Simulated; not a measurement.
# YB2: the cost of one run

Computed with an electronic-structure code (DFT PBE, scalar-relativistic, plane waves, PAW, unless a step's input says otherwise).

1 further run of the same task is left out (set aside as unsound or not needed).

## Step 1: The system as given

Symmetry: P6/mmm, No. 191, hexagonal system. Conventional cell: a = 3.295 Å, b = 3.295 Å, c = 3.860 Å, α = 90.00°, β = 90.00°, γ = 120.00°. Y (site symmetry 6/mmm) is surrounded by 12 B at 2.71 Å. B (site symmetry -6m2) is surrounded by 3 B at 1.90 Å and 6 Y at 2.71 Å.

As a file:

```cif
data_structure
_symmetry_space_group_name_H-M 'P 1'
_symmetry_Int_Tables_number 1
_cell_length_a 3.2949
_cell_length_b 3.2949
_cell_length_c 3.8597
_cell_angle_alpha 90.000
_cell_angle_beta 90.000
_cell_angle_gamma 120.000
_cell_volume 36.29
loop_
_atom_site_label
_atom_site_type_symbol
_atom_site_fract_x
_atom_site_fract_y
_atom_site_fract_z
_atom_site_occupancy
Y1 Y 0.00000 0.00000 0.50000 1
B1 B 0.33333 0.66667 0.00000 1
B2 B 0.66667 0.33333 0.00000 1
```

The cell was relaxed beforehand at this level, from a generated guess; it is a trial structure. At a tolerance of 0.05 Å it has space group P6/mmm (No. 191); it has 12.10 Å³/atom, an uncorrected energy of -0.58 eV/atom over the elements.

## Step 2: Static run: bands, density of states and charges

input.yaml reads:

```yaml
crystal:
  lattice:
    - [3.2948559885, 0.0, 0.0]
    - [-1.6474279942, 2.8534289878, 0.0]
    - [0.0, 0.0, 3.859681674]
  atoms:
    - { symbol: "Y", position: [0.0, 0.0, 0.5] }
    - { symbol: B, position: [0.3333333333, 0.6666666667, 0.0] }
    - { symbol: B, position: [0.6666666667, 0.3333333333, 0.0] }
basis:
  ecutwfc: 420
kpoints:
  mp_grid: { grid: [18, 18, 12] }
  band_path:
    path:
      - [[0.0, 0.0, 0.0], [0.5, 0.0, 0.0], [0.33333333, 0.33333333, 0.0], [0.0, 0.0, 0.0], [0.0, 0.0, 0.5], [0.5, 0.0, 0.5], [0.33333333, 0.33333333, 0.5], [0.0, 0.0, 0.5]]
      - [[0.5, 0.0, 0.5], [0.5, 0.0, 0.0]]
      - [[0.33333333, 0.33333333, 0.5], [0.33333333, 0.33333333, 0.0]]
    npoints: 14
hamiltonian:
  xc: pbe
scf:
  occupations: { method: gaussian, width: 0.1 }
  n_extra_bands: 7
output:
  forces: true
  stress: true
  eigenvalues: true
  populations: true
  dos: { projected: true, de: 0.02, nscf_kmesh: { grid: [22, 22, 15] } }
  bader: true
  write_density: true
  write_potential: true
  elf: true
  volumetric_format: npy
```

Launch:

```bash
$ dft run input.yaml --threads 1 --pin off --max-ram 2048MiB --backend cpu --events-out ev --progress --plain --runs-dir out
```

Q: Estimate wall time and peak memory on 1 thread of Arm Neoverse V2, shared host.

About 27 s, with a peak of 0.41 GiB.
